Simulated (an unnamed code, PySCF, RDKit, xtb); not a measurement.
# C3H7CdCl: ranking a sample of isomers, part 2 of 2

Which of a sample of isomers of C3H7CdCl is the most stable in the gas at 298.15 K, and what are its properties? The sample is small against all isomers, and the most stable one of this formula need not be in it. One structure proposed beforehand is put among the starts (marked given), to see whether the search confirms or beats it.

xtb, the unnamed code and PySCF; isolated molecules.

## Step 11: Free energies and the winner

Energies in kcal/mol from c379b; G adds the thermal terms to the CCSD(T)/def2-SVP + MP2/def2-TZVPP - MP2/def2-SVP energy. The columns left of the relaxed level are at the tight-binding geometries.

```csv
label,SMILES,spin,GFN2-xTB,HF/STO-3G,r2SCAN-D4/def2-SVP,PBE0-D4/def2-SVP,HF/def2-SVP,MP2/def2-SVP,CCSD(T)/def2-SVP + MP2/def2-TZVPP - MP2/def2-SVP,G,share at equilibrium,T1
c379b,C[CH](C)[Cd][Cl],singlet,0.0,0.0,0.0,0.0,0.0,0.0,0.0,0.0,100.0 %,0.012
```

Lowest found: c379b, `C[CH](C)[Cd][Cl]`, a singlet. Bond lengths: C1–C2 1.524 Å, C2–C3 1.524 Å, C2–Cd4 2.131 Å, Cd4–Cl5 2.306 Å, C1–H6 1.102 Å, C1–H7 1.101 Å, C1–H8 1.106 Å, C2–H9 1.104 Å, C3–H10 1.102 Å, C3–H11 1.106 Å, C3–H12 1.101 Å. Some angles: C1–C2–C3 112.2°, C1–C2–Cd4 111.5°, C3–C2–Cd4 111.5°, C2–Cd4–Cl5 179.8°, C1–C2–H9 108.7°, C3–C2–H9 108.7°, Cd4–C2–H9 103.8°, C2–C1–H6 112.1°, C2–C1–H7 112.7°, C2–C1–H8 110.5°.

```xyz
12

C    -0.1074    0.7080    1.5362
C     0.6954    0.4172    0.2734
C     0.1066   -0.7369   -0.5299
Cd    2.7549    0.0923    0.7140
Cl    4.9817   -0.2663    1.1954
H    -0.1146   -0.1489    2.2298
H     0.2750    1.5789    2.0910
H    -1.1632    0.9205    1.2830
H     0.7012    1.3219   -0.3586
H     0.1125   -1.6824    0.0369
H    -0.9486   -0.5287   -0.7895
H     0.6443   -0.9143   -1.4743
```

## Step 12: Density, orbitals and dipole (PBE0/def2-TZVPD)

input.yaml reads:

```yaml
crystal:
  periodic: [false, false, false]
  atoms:
    - symbol: C
      position_ang: [-0.107383, 0.707965, 1.536225]
    - symbol: C
      position_ang: [0.695406, 0.417173, 0.273402]
    - symbol: C
      position_ang: [0.106604, -0.736853, -0.529881]
    - symbol: Cd
      position_ang: [2.754926, 0.092289, 0.714014]
    - symbol: Cl
      position_ang: [4.981662, -0.266286, 1.195448]
    - symbol: H
      position_ang: [-0.114577, -0.148915, 2.229760]
    - symbol: H
      position_ang: [0.275019, 1.578910, 2.090965]
    - symbol: H
      position_ang: [-1.163241, 0.920473, 1.283008]
    - symbol: H
      position_ang: [0.701190, 1.321856, -0.358641]
    - symbol: H
      position_ang: [0.112451, -1.682365, 0.036909]
    - symbol: H
      position_ang: [-0.948572, -0.528711, -0.789479]
    - symbol: H
      position_ang: [0.644306, -0.914330, -1.474278]
basis:
  gaussian:
    orbitals: def2-TZVPD
output: {forces: true, orbitals: {seedname: orbitals}}
hamiltonian:
  xc: {name: PBE0}
```

Run with:

```sh
$ dft run input.yaml --threads 2 --pin off --max-ram 6090MiB --events-out events.jsonl --progress --plain --runs-dir runs
```

The log of the run, shortened:

```text
Warning: RAYON_NUM_THREADS=2 ignored (pool sized by the plan → 2); use --threads N
Functional definition: PBE0
  name "PBE0"
[...]
1607 factors; their error is unknown
[...]
mean field -20307.61687896 eV, -746.2911553045 hartree, gradient 3.6e-5 eV, S^2 0.000000; 0 other end points of the search recorded, 0 dependent functions left out
[...]
reference -20307.61692946 eV, -746.2911571605 hartree; 31, 31 occupied and 229, 229 virtual orbitals, 1607 factors
Total energy: -20307.61692946 eV, -746.2911571605 hartree
Atom 0 at    -0.107383     0.707965     1.536225 Å, force    -0.118562     0.016179     0.187258 eV/Å
Atom 1 at     0.695406     0.417173     0.273402 Å, force    -0.050473     0.193344    -0.140151 eV/Å
Atom 2 at     0.106604    -0.736853    -0.529881 Å, force    -0.089464    -0.180438    -0.093915 eV/Å
Atom 3 at     2.754926     0.092289     0.714014 Å, force     0.008200    -0.006066     0.004895 eV/Å
Atom 4 at     4.981662    -0.266286     1.195448 Å, force    -0.010196     0.005662    -0.004978 eV/Å
Atom 5 at    -0.114577    -0.148915     2.229760 Å, force     0.002526     0.213925    -0.182062 eV/Å
Atom 6 at     0.275019     1.578910     2.090965 Å, force    -0.092165    -0.218821    -0.146539 eV/Å
Atom 7 at    -1.163241     0.920473     1.283008 Å, force     0.247782    -0.053403     0.040818 eV/Å
Atom 8 at     0.701190     1.321856    -0.358641 Å, force    -0.008221    -0.233601     0.162509 eV/Å
Atom 9 at     0.112451    -1.682365     0.036909 Å, force    -0.001911     0.244334    -0.138391 eV/Å
Atom 10 at    -0.948572    -0.528711    -0.789479 Å, force     0.244652    -0.032755     0.070388 eV/Å
Atom 11 at     0.644306    -0.914330    -1.474278 Å, force    -0.132169     0.051641     0.240168 eV/Å
Dipole moment:    -0.745562     0.125966    -0.165312 e Å
```

Wall time 15 s (2 threads of Arm Neoverse V1, shared host); peak memory 0.84 GiB.

## Step 13: Electronic excitations (TD-PBE0/def2-SVPD)

An in-house driver calls PySCF's response routines at TD-PBE0/def2-SVPD; it has no typed input.

The log of the run:

```text
coarse grid: 47368 points
cycle   1  E = -744.7044984523  dE = -1.282e+01  |g| = 2.171e+00  |ddm| = 1.094e+01
cycle   2  E = -709.3299079862  dE =  3.537e+01  |g| = 7.118e+00  |ddm| = 1.520e+02
cycle   3  E = -745.6195096172  dE = -3.629e+01  |g| = 1.067e+00  |ddm| = 1.525e+02
cycle   4  E = -745.7881091915  dE = -1.686e-01  |g| = 8.407e-01  |ddm| = 3.806e+00
cycle   5  E = -745.9750469610  dE = -1.869e-01  |g| = 1.583e-01  |ddm| = 1.280e+00
cycle   6  E = -745.9796591458  dE = -4.612e-03  |g| = 8.639e-02  |ddm| = 3.573e-01
cycle   7  E = -745.9814439449  dE = -1.785e-03  |g| = 1.228e-02  |ddm| = 1.321e-01
cycle   8  E = -745.9814844434  dE = -4.050e-05  |g| = 3.364e-03  |ddm| = 2.618e-02
cycle   9  E = -745.9814874060  dE = -2.963e-06  |g| = 9.739e-04  |ddm| = 7.845e-03
final grid: 97384 points
cycle  10  E = -745.9814849332  dE = -1.779e-08  |g| = 1.104e-03  |ddm| = 7.734e-03
cycle  11  E = -745.9814847829  dE =  1.503e-07  |g| = 1.342e-03  |ddm| = 3.983e-03
cycle  12  E = -745.9814852441  dE = -4.612e-07  |g| = 1.102e-04  |ddm| = 2.214e-03
cycle  13  E = -745.9814852463  dE = -2.190e-09  |g| = 2.087e-05  |ddm| = 1.753e-04
cycle  14  E = -745.9814852464  dE = -1.160e-10  |g| = 6.191e-06  |ddm| = 3.893e-05
converged SCF energy = -745.9814852464

Static polarisability (au): isotropic 86.619, principal 66.008 73.457 120.391

Singlet excitations
state   eV       nm        f      main configurations
  1   5.7328    216.3   0.25401   H->L 0.75, H->L+1 0.20
  2   5.8421    212.2   0.14861   H->L+1 0.74, H->L 0.19
  3   5.8895    210.5   0.02796   H->L+2 0.89, H-2->L 0.10
  4   6.0170    206.1   0.03554   H-1->L 0.94
  5   6.0235    205.8   0.04612   H-2->L 0.88, H->L+2 0.10
  6   6.6263    187.1   0.00003   H-2->L+1 0.93
  7   6.6604    186.2   0.00047   H-1->L+1 0.57, H-2->L+2 0.42
  8   6.6749    185.7   0.00002   H-1->L+2 0.93

Triplet excitations (Tamm-Dancoff, eV): 4.4279 5.3674 5.4369
```

The roots found:

```csv
excited state,energy (eV),strength
1,5.733,0.2540
2,5.842,0.1486
3,5.889,0.0280
4,6.017,0.0355
5,6.024,0.0461
6,6.626,0.0000
7,6.660,0.0005
8,6.675,0.0000
```

## Step 14: The cation at the same geometry (PBE0/def2-TZVPD)

input.yaml, as its differences from that of step 12:

```diff
@@ -30,4 +30,7 @@
     orbitals: def2-TZVPD
-output: {forces: true, orbitals: {seedname: orbitals}}
 hamiltonian:
   xc: {name: PBE0}
+total_charge: 1
+magnetization:
+  spin_polarized: true
+  initial_magnetization: 1
```

Run with:

```sh
$ dft run input.yaml --threads 2 --pin off --max-ram 6090MiB --events-out events.jsonl --progress --plain --runs-dir runs
```

The log of the run:

```text
Warning: RAYON_NUM_THREADS=2 ignored (pool sized by the plan → 2); use --threads N
Functional definition: PBE0
  name "PBE0"
  parameter a = 0.25
  parameter kappa = 0.804
  parameter beta = 0.06672455060314922
  exchange = (1 - a)*pbe_x(kappa = kappa, mu = beta*pi^2/3) + a*exact_x
  correlation = pbe_c(beta = beta)
1607 factors; their error is unknown
mean field evaluation 1: about -20274.8280 eV, gradient 6.7e1 eV
mean field evaluation 2: about -20096.9754 eV, gradient 1.6e2 eV
mean field evaluation 4: about -20293.6147 eV, gradient 3.0e1 eV
mean field evaluation 8: about -20298.3873 eV, gradient 6.7e-1 eV
mean field evaluation 16: about -20298.4620 eV, gradient 5.3e-3 eV
mean field evaluation 32: about -20298.4620 eV, gradient 1.7e-5 eV
mean field -20298.46201212 eV, -745.9547201536 hartree, gradient 1.7e-5 eV, S^2 0.755287; 4 other end points of the search recorded, 0 dependent functions left out
reference -20298.46206050 eV, -745.9547219317 hartree; 31, 30 occupied and 229, 230 virtual orbitals, 1607 factors
Total energy: -20298.46206050 eV, -745.9547219317 hartree
```

It took 43 s on 2 threads of Arm Neoverse V1, shared host; peak memory 1.1 GiB.

Difference from the parent: 9.15 eV.

## Step 15: The anion at the same geometry (PBE0/def2-TZVPD)

input.yaml, as its differences from that of step 14:

```diff
@@ -30,5 +30,3 @@
     orbitals: def2-TZVPD
-hamiltonian:
-  xc: {name: PBE0}
-total_charge: 1
+total_charge: -1
 magnetization:
@@ -36 +34,5 @@
   initial_magnetization: 1
+hamiltonian:
+  xc: pbe0
+scf:
+  lower_state_search: "off"
```

Run with:

```sh
$ dft run input.yaml --threads 2 --pin off --max-ram 6090MiB --events-out events.jsonl --progress --plain --runs-dir runs
```

The log of the run, shortened:

```text
Warning: RAYON_NUM_THREADS=2 ignored (pool sized by the plan → 2); use --threads N
Functional definition: PBE0
  name "PBE0"
[...]
1607 factors; their error is unknown
[...]
mean field -20307.15513326 eV, -746.2741864633 hartree, gradient 5.8e-6 eV, S^2 0.752678; 0 other end points of the search recorded, 0 dependent functions left out
reference -20307.15517904 eV, -746.2741881454 hartree; 32, 31 occupied and 228, 229 virtual orbitals, 1607 factors
Total energy: -20307.15517904 eV, -746.2741881454 hartree
Checks for a lower state left out: stability, starts, cluster_reference, orbital_swaps, neighbouring_geometries, increment
```

Run time: 19 s. Hardware: 2 threads of Arm Neoverse V1, shared host; peak memory 0.92 GiB.

Parent less the species with the added electron: -0.46 eV. The extra electron isn't bound at this geometry, so the number measures the basis, not the molecule.

## Step 16: The triplet at the same geometry (PBE0/def2-TZVPD)

input.yaml, as its differences from that of step 15:

```diff
@@ -30,9 +30,6 @@
     orbitals: def2-TZVPD
-total_charge: -1
 magnetization:
   spin_polarized: true
-  initial_magnetization: 1
+  initial_magnetization: 2
 hamiltonian:
   xc: pbe0
-scf:
-  lower_state_search: "off"
```

Run with:

```sh
$ dft run input.yaml --threads 2 --pin off --max-ram 6090MiB --events-out events.jsonl --progress --plain --runs-dir runs
```

The log of the run:

```text
Warning: RAYON_NUM_THREADS=2 ignored (pool sized by the plan → 2); use --threads N
Functional definition: PBE0
  name "PBE0"
  parameter a = 0.25
  parameter kappa = 0.804
  parameter beta = 0.06672455060314922
  exchange = (1 - a)*pbe_x(kappa = kappa, mu = beta*pi^2/3) + a*exact_x
  correlation = pbe_c(beta = beta)
1607 factors; their error is unknown
mean field evaluation 1: about -20286.2985 eV, gradient 5.4e1 eV
mean field evaluation 2: about -20178.2763 eV, gradient 1.3e2 eV
mean field evaluation 4: about -20298.7711 eV, gradient 2.8e1 eV
mean field evaluation 8: about -20303.1218 eV, gradient 6.0e-1 eV
mean field evaluation 16: about -20303.1979 eV, gradient 6.7e-3 eV
mean field evaluation 32: about -20303.1979 eV, gradient 2.8e-5 eV
mean field -20303.19791370 eV, -746.1287613268 hartree, gradient 2.8e-5 eV, S^2 2.005398; 6 other end points of the search recorded, 0 dependent functions left out
reference -20303.19796408 eV, -746.1287631781 hartree; 32, 30 occupied and 228, 230 virtual orbitals, 1607 factors
Total energy: -20303.19796408 eV, -746.1287631781 hartree
```

Run time: 44 s. Hardware: 2 threads of Arm Neoverse V1, shared host; peak memory 1 GiB.

It lies 4.42 eV above the singlet.

## Step 17: What came out

What follows sums up all 2 parts.

```
                                           quantity                                                                   value
                             lowest structure found                                               C[CH](C)[Cd][Cl], singlet
                                             funnel  10 starts, 4 minima at GFN2-xTB, 3 screening runs, 2 relaxed, 1 ranked
                    dipole moment (PBE0/def2-TZVPD)                                                                  3.72 D
                      HOMO energy (PBE0/def2-TZVPD)                                                                -7.35 eV
                      LUMO energy (PBE0/def2-TZVPD)                                                                -0.95 eV
                    HOMO–LUMO gap (PBE0/def2-TZVPD)                                                                 6.39 eV
              lowest excitation (TD-PBE0/def2-SVPD)                                                     5.73 eV (f = 0.254)
lowest triplet excitation, same level, Tamm-Dancoff                                                                 4.43 eV
                         vertical ionisation energy                                                                 9.15 eV
                         vertical electron affinity                      -0.46 eV (unbound: the value depends on the basis)
                      vertical triplet less singlet                                                                +4.42 eV
```

What this shows: The lowest structure found is `C[CH](C)[Cd][Cl]`. Only this structure reached the final ranking, so no rival was compared at the last level. Spin-orbit coupling, which matters for elements this heavy, is left out. The structure proposed beforehand is the winner. Lowest found is not proven lowest: the search is finite, and each finalist counts with one conformer. Only 1 drawn pattern was tried, so whole families of isomers are missing, and the result ranks this sample alone.
